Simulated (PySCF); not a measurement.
# trimethylborane (C3H9B): spin-spin couplings at several levels of theory, part 2 of 4

PySCF 2.14.0. Atoms count from 0. Earlier steps stand in the parts before.

### Step 5. Spin-spin couplings: PBE0/pcJ-1

Job settings and geometry (Å):

```
{"job": {"kind": "j", "xc": "PBE0", "basis": "pcJ-1"}, "charge": 0, "multiplicity": 1}
C     -0.299524     1.639593    -0.171789
B      0.137190     0.128105    -0.113973
C      1.655776    -0.270751    -0.019498
C     -0.965059    -0.995598    -0.109908
H     -0.739233     1.892662     0.811922
H      0.507491     2.359347    -0.372937
H     -1.116180     1.798286    -0.896497
H      1.905470    -0.220679     1.059801
H      2.339655     0.430499    -0.521824
H      1.877610    -1.301174    -0.337014
H     -1.966865    -0.663512     0.202277
H     -1.055873    -1.325965    -1.163925
H     -0.678180    -1.893947     0.458353
```

Method: PBE0/pcJ-1 indirect spin-spin coupling, non-relativistic, gas phase.

Log:

```text
coarse grid: 9928 points
cycle   1  E = -144.3357710784  dE = -1.592e-03  |g| = 4.971e-01  |ddm| = 2.550e+00
cycle   2  E = -144.3239301264  dE =  1.184e-02  |g| = 5.420e-01  |ddm| = 8.437e-01
cycle   3  E = -144.4014811345  dE = -7.755e-02  |g| = 1.264e-02  |ddm| = 4.589e-01
cycle   4  E = -144.4015091488  dE = -2.801e-05  |g| = 8.833e-03  |ddm| = 2.157e-02
cycle   5  E = -144.4015305066  dE = -2.136e-05  |g| = 6.107e-04  |ddm| = 8.502e-03
cycle   6  E = -144.4015306203  dE = -1.136e-07  |g| = 1.238e-04  |ddm| = 7.404e-04
final grid: 93184 points
cycle   7  E = -144.4222938112  dE = -6.564e-05  |g| = 7.451e-03  |ddm| = 1.796e-02
cycle   8  E = -144.4222909638  dE =  2.847e-06  |g| = 8.277e-03  |ddm| = 1.140e-02
cycle   9  E = -144.4223081407  dE = -1.718e-05  |g| = 1.432e-04  |ddm| = 6.020e-03
cycle  10  E = -144.4223081428  dE = -2.089e-09  |g| = 9.471e-05  |ddm| = 1.824e-04
cycle  11  E = -144.4223081453  dE = -2.492e-09  |g| = 9.984e-06  |ddm| = 1.008e-04
cycle  12  E = -144.4223081453  dE = -2.751e-11  |g| = 1.878e-06  |ddm| = 1.029e-05
converged SCF energy = -144.4223081453

Indirect spin-spin couplings (Hz)
  i      j    bonds     total        FC       PSO       DSO        SD
  0 C    1 B    1     48.429    49.931    -2.046     0.184     0.360
  0 C    2 C    2      5.596     5.863    -0.254    -0.013         -
  0 C    3 C    2      5.344     5.578    -0.222    -0.012         -
  0 C    4 H    1    106.750   104.311     1.912     0.527         -
  0 C    5 H    1    124.277   122.245     1.525     0.507         -
  0 C    6 H    1    115.193   112.954     1.722     0.518         -
  0 C    7 H    3     -0.831    -0.771     0.064    -0.124         -
  0 C    8 H    3      3.042     3.130    -0.084    -0.005         -
  0 C    9 H    3      6.820     6.884     0.298    -0.363         -
  0 C   10 H    3      3.433     3.469    -0.052     0.015         -
  0 C   11 H    3     -0.600    -0.555     0.130    -0.175         -
  0 C   12 H    3      5.712     5.763     0.299    -0.350         -
  1 B    2 C    1     48.245    49.831    -2.107     0.183     0.337
  1 B    3 C    1     48.356    49.912    -2.085     0.184     0.345
  1 B    4 H    2     -4.931    -5.063     0.054    -0.151     0.229
  1 B    5 H    2     -5.333    -4.841    -0.222    -0.317     0.046
  1 B    6 H    2     -4.801    -4.572    -0.101    -0.241     0.113
  1 B    7 H    2     -5.075    -5.358     0.106    -0.110     0.287
  1 B    8 H    2     -4.920    -4.513    -0.180    -0.293     0.067
  1 B    9 H    2     -5.094    -4.644    -0.206    -0.300     0.056
  1 B   10 H    2     -5.062    -4.599    -0.206    -0.308     0.052
  1 B   11 H    2     -5.167    -5.428     0.098    -0.114     0.277
  1 B   12 H    2     -4.830    -4.443    -0.173    -0.283     0.070
  2 C    3 C    2      5.438     5.675    -0.225    -0.012         -
  2 C    4 H    3      0.369     0.418     0.171    -0.220         -
  2 C    5 H    3      4.023     4.090    -0.078     0.011         -
  2 C    6 H    3      3.568     3.633     0.259    -0.324         -
  2 C    7 H    1    103.002   100.475     1.995     0.532         -
  2 C    8 H    1    121.702   119.614     1.578     0.510         -
  2 C    9 H    1    121.447   119.358     1.577     0.511         -
  2 C   10 H    3      7.334     7.389     0.311    -0.366         -
  2 C   11 H    3     -0.703    -0.641     0.065    -0.126         -
  2 C   12 H    3      2.756     2.814    -0.065     0.008         -
  3 C    4 H    3     -0.102    -0.036     0.014    -0.080         -
  3 C    5 H    3      8.160     8.214     0.322    -0.376         -
  3 C    6 H    3      1.750     1.809    -0.053    -0.006         -
  3 C    7 H    3     -0.710    -0.656     0.107    -0.162         -
  3 C    8 H    3      6.162     6.215     0.301    -0.354         -
  3 C    9 H    3      3.341     3.392    -0.067     0.016         -
  3 C   10 H    1    122.175   120.098     1.565     0.512         -
  3 C   11 H    1    103.899   101.388     1.978     0.532         -
  3 C   12 H    1    119.911   117.779     1.616     0.515         -
  4 H    5 H    2    -15.375   -15.521     2.791    -2.645         -
  4 H    6 H    2    -20.817   -20.986     2.553    -2.384         -
  4 H    7 H    4      3.955     4.024     0.118    -0.187         -
  4 H    8 H    4      1.353     1.450     0.968    -1.065         -
  4 H    9 H    4     -1.250    -1.142     1.390    -1.497         -
  4 H   11 H    4      4.036     4.139     1.248    -1.351         -
  4 H   12 H    4      0.608     0.702     0.860    -0.954         -
  5 H    6 H    2    -11.364   -11.485     2.915    -2.794         -
  5 H    8 H    4     -0.276    -0.302    -1.051     1.077         -
  5 H   10 H    4      0.448     0.529     1.380    -1.462         -
  5 H   12 H    4      0.713     0.821     1.422    -1.530         -
  6 H    7 H    4      1.062     1.168     1.440    -1.546         -
  6 H    8 H    4     -0.389    -0.296     0.902    -0.995         -
  6 H    9 H    4      3.346     3.456     1.216    -1.326         -
  6 H   10 H    4      0.150     0.174    -0.564     0.540         -
  6 H   11 H    4      1.150     1.199    -0.114     0.065         -
  6 H   12 H    4      1.397     1.490     1.389    -1.482         -
  7 H    8 H    2    -19.091   -19.252     2.643    -2.482         -
  7 H    9 H    2    -18.598   -18.751     2.642    -2.488         -
  7 H   10 H    4      0.983     1.083     1.005    -1.105         -
  7 H   11 H    4      4.317     4.422     1.329    -1.434         -
  7 H   12 H    4      0.339     0.392    -0.068     0.014         -
  8 H    9 H    2     -9.560    -9.681     2.978    -2.858         -
  8 H   11 H    4      1.063     1.162     0.883    -0.982         -
  8 H   12 H    4      1.055     1.146     1.361    -1.452         -
  9 H   10 H    4      0.731     0.816     1.365    -1.450         -
 10 H   11 H    2    -17.776   -17.934     2.686    -2.529         -
 10 H   12 H    2     -9.928   -10.050     2.959    -2.837         -
 11 H   12 H    2    -19.528   -19.694     2.610    -2.445         -
```

Run time: 17 s. Hardware: 1 thread of Arm Neoverse V2, shared host; peak memory 0.81 GiB.

In short: J(C0,H4) 115.4 Hz, J(C0,B1) 48.3 Hz, J(H4,H5) -15.8 Hz (means over like pairs).

### Step 6. Indirect couplings: B97-2/pcJ-1

The job, as its differences from that of step 5:

```diff
@@ -1,2 +1,2 @@
-{"job": {"kind": "j", "xc": "PBE0", "basis": "pcJ-1"}, "charge": 0, "multiplicity": 1}
+{"job": {"kind": "j", "xc": "B97-2", "basis": "pcJ-1"}, "charge": 0, "multiplicity": 1}
 C     -0.299524     1.639593    -0.171789
```

Method: B97-2/pcJ-1 indirect spin-spin coupling, non-relativistic, gas phase.

Log:

```text
coarse grid: 9928 points
cycle   1  E = -144.4831995741  dE = -2.054e-02  |g| = 5.027e-01  |ddm| = 2.561e+00
cycle   2  E = -144.4671617346  dE =  1.604e-02  |g| = 5.623e-01  |ddm| = 8.810e-01
cycle   3  E = -144.5513109591  dE = -8.415e-02  |g| = 1.464e-02  |ddm| = 4.838e-01
cycle   4  E = -144.5513405603  dE = -2.960e-05  |g| = 1.117e-02  |ddm| = 2.584e-02
cycle   5  E = -144.5513751112  dE = -3.455e-05  |g| = 5.012e-04  |ddm| = 1.068e-02
cycle   6  E = -144.5513751859  dE = -7.474e-08  |g| = 1.303e-04  |ddm| = 6.167e-04
final grid: 93184 points
cycle   7  E = -144.5658759913  dE = -8.908e-05  |g| = 2.412e-03  |ddm| = 1.693e-02
cycle   8  E = -144.5658760886  dE = -9.728e-08  |g| = 1.652e-03  |ddm| = 3.046e-03
cycle   9  E = -144.5658767821  dE = -6.935e-07  |g| = 5.380e-04  |ddm| = 1.988e-03
cycle  10  E = -144.5658768584  dE = -7.631e-08  |g| = 5.379e-05  |ddm| = 4.575e-04
cycle  11  E = -144.5658768590  dE = -6.267e-10  |g| = 1.853e-05  |ddm| = 5.445e-05
converged SCF energy = -144.5658768590

Indirect spin-spin couplings (Hz)
  i      j    bonds     total        FC       PSO       DSO        SD
  0 C    1 B    1     50.759    52.186    -1.950     0.183     0.340
  0 C    2 C    2      5.723     5.973    -0.237    -0.013         -
  0 C    3 C    2      5.539     5.756    -0.206    -0.012         -
  0 C    4 H    1    102.030    99.634     1.870     0.525         -
  0 C    5 H    1    118.897   116.895     1.496     0.506         -
  0 C    6 H    1    110.093   107.891     1.686     0.516         -
  0 C    7 H    3     -0.716    -0.658     0.065    -0.124         -
  0 C    8 H    3      3.018     3.102    -0.079    -0.005         -
  0 C    9 H    3      6.615     6.677     0.300    -0.363         -
  0 C   10 H    3      3.401     3.433    -0.047     0.015         -
  0 C   11 H    3     -0.542    -0.499     0.132    -0.175         -
  0 C   12 H    3      5.537     5.587     0.301    -0.350         -
  1 B    2 C    1     50.575    52.078    -2.008     0.183     0.321
  1 B    3 C    1     50.683    52.160    -1.988     0.183     0.327
  1 B    4 H    2     -2.457    -2.558     0.054    -0.152     0.198
  1 B    5 H    2     -4.378    -3.901    -0.197    -0.318     0.038
  1 B    6 H    2     -3.012    -2.776    -0.089    -0.242     0.094
  1 B    7 H    2     -2.300    -2.542     0.101    -0.111     0.252
  1 B    8 H    2     -3.628    -3.228    -0.160    -0.294     0.054
  1 B    9 H    2     -3.881    -3.441    -0.184    -0.301     0.045
  1 B   10 H    2     -3.955    -3.504    -0.184    -0.309     0.042
  1 B   11 H    2     -2.526    -2.748     0.094    -0.115     0.243
  1 B   12 H    2     -3.457    -3.075    -0.154    -0.284     0.057
  2 C    3 C    2      5.632     5.852    -0.209    -0.012         -
  2 C    4 H    3      0.359     0.407     0.172    -0.220         -
  2 C    5 H    3      3.952     4.014    -0.073     0.011         -
  2 C    6 H    3      3.494     3.558     0.260    -0.324         -
  2 C    7 H    1     98.484    96.003     1.951     0.530         -
  2 C    8 H    1    116.331   114.276     1.548     0.508         -
  2 C    9 H    1    116.137   114.081     1.546     0.510         -
  2 C   10 H    3      7.094     7.146     0.313    -0.366         -
  2 C   11 H    3     -0.597    -0.537     0.066    -0.126         -
  2 C   12 H    3      2.776     2.829    -0.061     0.008         -
  3 C    4 H    3     -0.013     0.050     0.017    -0.080         -
  3 C    5 H    3      7.888     7.941     0.324    -0.376         -
  3 C    6 H    3      1.808     1.863    -0.049    -0.006         -
  3 C    7 H    3     -0.624    -0.571     0.109    -0.162         -
  3 C    8 H    3      5.956     6.008     0.302    -0.354         -
  3 C    9 H    3      3.326     3.371    -0.062     0.016         -
  3 C   10 H    1    116.833   114.788     1.534     0.511         -
  3 C   11 H    1     99.303    96.837     1.935     0.531         -
  3 C   12 H    1    114.606   112.508     1.584     0.514         -
  4 H    5 H    2    -13.075   -13.223     2.798    -2.650         -
  4 H    6 H    2    -17.755   -17.926     2.560    -2.388         -
  4 H    7 H    4      3.854     3.922     0.118    -0.187         -
  4 H    8 H    4      1.334     1.430     0.969    -1.066         -
  4 H    9 H    4     -1.099    -0.993     1.392    -1.498         -
  4 H   11 H    4      3.980     4.082     1.250    -1.352         -
  4 H   12 H    4      0.570     0.663     0.862    -0.955         -
  5 H    6 H    2     -9.449    -9.572     2.922    -2.799         -
  5 H   10 H    4      0.563     0.643     1.382    -1.462         -
  5 H   12 H    4      0.717     0.823     1.424    -1.530         -
  6 H    7 H    4      1.187     1.292     1.442    -1.547         -
  6 H    8 H    4     -0.333    -0.241     0.903    -0.995         -
  6 H    9 H    4      3.171     3.279     1.218    -1.326         -
  6 H   10 H    4      0.205     0.228    -0.563     0.540         -
  6 H   11 H    4      1.210     1.258    -0.114     0.065         -
  6 H   12 H    4      1.468     1.559     1.392    -1.483         -
  7 H    8 H    2    -16.321   -16.485     2.650    -2.486         -
  7 H    9 H    2    -15.924   -16.080     2.649    -2.493         -
  7 H   10 H    4      0.912     1.011     1.006    -1.105         -
  7 H   11 H    4      4.285     4.389     1.331    -1.435         -
  7 H   12 H    4      0.423     0.476    -0.067     0.015         -
  8 H    9 H    2     -7.822    -7.945     2.986    -2.863         -
  8 H   11 H    4      0.991     1.089     0.884    -0.982         -
  8 H   12 H    4      1.139     1.228     1.364    -1.453         -
  9 H   10 H    4      0.831     0.915     1.368    -1.451         -
  9 H   11 H    4      0.152     0.197    -0.204     0.159         -
 10 H   11 H    2    -15.220   -15.379     2.693    -2.533         -
 10 H   12 H    2     -8.166    -8.290     2.966    -2.842         -
 11 H   12 H    2    -16.713   -16.881     2.617    -2.449         -
```

Wall time 16 s (1 thread of Arm Neoverse V2, shared host); peak memory 0.81 GiB.

Key values: J(C0,H4) 110.3 Hz, J(C0,B1) 50.7 Hz, J(H4,H5) -13.4 Hz (means over like pairs).

### Step 7. Indirect couplings: CAM-B3LYP/pcJ-1

The job, as its differences from that of step 6:

```diff
@@ -1,2 +1,2 @@
-{"job": {"kind": "j", "xc": "B97-2", "basis": "pcJ-1"}, "charge": 0, "multiplicity": 1}
+{"job": {"kind": "j", "xc": "CAM-B3LYP", "basis": "pcJ-1"}, "charge": 0, "multiplicity": 1}
 C     -0.299524     1.639593    -0.171789
```

Level: CAM-B3LYP/pcJ-1 indirect spin-spin coupling, non-relativistic, gas phase.

Log:

```text
coarse grid: 9928 points
cycle   1  E = -144.4466888050  dE =  9.558e-02  |g| = 4.081e-01  |ddm| = 2.529e+00
cycle   2  E = -144.4618088355  dE = -1.512e-02  |g| = 3.396e-01  |ddm| = 5.347e-01
cycle   3  E = -144.4900908555  dE = -2.828e-02  |g| = 1.549e-02  |ddm| = 2.460e-01
cycle   4  E = -144.4901822543  dE = -9.140e-05  |g| = 2.655e-03  |ddm| = 2.286e-02
cycle   5  E = -144.4901844126  dE = -2.158e-06  |g| = 1.196e-03  |ddm| = 4.412e-03
final grid: 93184 points
cycle   6  E = -144.5200272973  dE = -6.840e-05  |g| = 4.176e-03  |ddm| = 1.130e-02
cycle   7  E = -144.5200283716  dE = -1.074e-06  |g| = 3.389e-03  |ddm| = 4.699e-03
cycle   8  E = -144.5200310929  dE = -2.721e-06  |g| = 1.959e-04  |ddm| = 2.311e-03
cycle   9  E = -144.5200311009  dE = -7.969e-09  |g| = 1.898e-05  |ddm| = 1.542e-04
cycle  10  E = -144.5200311010  dE = -1.314e-10  |g| = 9.619e-06  |ddm| = 4.235e-05
converged SCF energy = -144.5200311010

Indirect spin-spin couplings (Hz)
  i      j    bonds     total        FC       PSO       DSO        SD
  0 C    1 B    1     49.716    51.179    -2.063     0.181     0.418
  0 C    2 C    2      6.249     6.521    -0.259    -0.013         -
  0 C    3 C    2      6.038     6.274    -0.224    -0.012         -
  0 C    4 H    1    111.983   109.507     1.956     0.520         -
  0 C    5 H    1    129.328   127.272     1.556     0.500         -
  0 C    6 H    1    120.425   118.155     1.760     0.511         -
  0 C    7 H    3     -0.680    -0.620     0.063    -0.124         -
  0 C    8 H    3      3.304     3.393    -0.084    -0.005         -
  0 C    9 H    3      7.021     7.084     0.300    -0.363         -
  0 C   10 H    3      3.730     3.765    -0.050     0.015         -
  0 C   11 H    3     -0.490    -0.445     0.131    -0.175         -
  0 C   12 H    3      5.899     5.949     0.301    -0.351         -
  1 B    2 C    1     49.503    51.055    -2.128     0.181     0.395
  1 B    3 C    1     49.681    51.203    -2.106     0.182     0.402
  1 B    4 H    2     -5.315    -5.435     0.063    -0.153     0.210
  1 B    5 H    2     -4.759    -4.264    -0.221    -0.319     0.045
  1 B    6 H    2     -4.735    -4.500    -0.097    -0.243     0.106
  1 B    7 H    2     -5.632    -5.902     0.118    -0.112     0.264
  1 B    8 H    2     -4.558    -4.147    -0.179    -0.295     0.063
  1 B    9 H    2     -4.686    -4.232    -0.205    -0.302     0.054
  1 B   10 H    2     -4.615    -4.149    -0.206    -0.310     0.050
  1 B   11 H    2     -5.666    -5.913     0.109    -0.116     0.254
  1 B   12 H    2     -4.545    -4.154    -0.172    -0.285     0.066
  2 C    3 C    2      6.136     6.376    -0.228    -0.012         -
  2 C    4 H    3      0.447     0.496     0.171    -0.220         -
  2 C    5 H    3      4.310     4.377    -0.078     0.011         -
  2 C    6 H    3      3.739     3.803     0.260    -0.324         -
  2 C    7 H    1    108.227   105.660     2.042     0.525         -
  2 C    8 H    1    126.865   124.751     1.611     0.503         -
  2 C    9 H    1    126.585   124.471     1.610     0.504         -
  2 C   10 H    3      7.530     7.583     0.314    -0.366         -
  2 C   11 H    3     -0.548    -0.486     0.064    -0.127         -
  2 C   12 H    3      3.053     3.111    -0.065     0.008         -
  3 C    4 H    3      0.084     0.150     0.014    -0.080         -
  3 C    5 H    3      8.377     8.429     0.324    -0.376         -
  3 C    6 H    3      2.032     2.091    -0.053    -0.006         -
  3 C    7 H    3     -0.581    -0.526     0.107    -0.162         -
  3 C    8 H    3      6.345     6.396     0.303    -0.354         -
  3 C    9 H    3      3.652     3.702    -0.066     0.016         -
  3 C   10 H    1    127.250   125.148     1.597     0.505         -
  3 C   11 H    1    109.100   106.550     2.025     0.525         -
  3 C   12 H    1    125.057   122.898     1.651     0.508         -
  4 H    5 H    2    -15.222   -15.355     2.786    -2.652         -
  4 H    6 H    2    -21.026   -21.182     2.547    -2.390         -
  4 H    7 H    4      4.282     4.350     0.118    -0.187         -
  4 H    8 H    4      1.429     1.527     0.968    -1.066         -
  4 H    9 H    4     -1.218    -1.110     1.390    -1.498         -
  4 H   11 H    4      4.385     4.488     1.248    -1.352         -
  4 H   12 H    4      0.657     0.751     0.861    -0.955         -
  5 H    6 H    2    -10.892   -11.002     2.911    -2.801         -
  5 H    8 H    4     -0.197    -0.226    -1.049     1.078         -
  5 H   10 H    4      0.570     0.651     1.381    -1.463         -
  5 H   12 H    4      0.745     0.853     1.423    -1.531         -
  6 H    7 H    4      1.279     1.386     1.441    -1.547         -
  6 H    8 H    4     -0.359    -0.266     0.903    -0.995         -
  6 H    9 H    4      3.424     3.534     1.216    -1.326         -
  6 H   11 H    4      1.342     1.390    -0.113     0.065         -
  6 H   12 H    4      1.561     1.654     1.390    -1.483         -
  7 H    8 H    2    -19.202   -19.351     2.638    -2.489         -
  7 H    9 H    2    -18.672   -18.814     2.637    -2.495         -
  7 H   10 H    4      1.009     1.110     1.005    -1.105         -
  7 H   11 H    4      4.735     4.841     1.329    -1.435         -
  7 H   12 H    4      0.456     0.508    -0.067     0.015         -
  8 H    9 H    2     -8.963    -9.073     2.975    -2.865         -
  8 H   11 H    4      1.112     1.211     0.883    -0.982         -
  8 H   12 H    4      1.193     1.284     1.362    -1.453         -
  9 H   10 H    4      0.861     0.946     1.366    -1.451         -
 10 H   11 H    2    -17.801   -17.946     2.681    -2.536         -
 10 H   12 H    2     -9.349    -9.459     2.955    -2.844         -
 11 H   12 H    2    -19.666   -19.819     2.605    -2.451         -
```

Wall time 23 s (1 thread of Arm Neoverse V2, shared host); peak memory 0.87 GiB.

Key values: J(C0,H4) 120.5 Hz, J(C0,B1) 49.6 Hz, J(H4,H5) -15.6 Hz (means over like pairs).

(Part 2 of 4 ends here.)
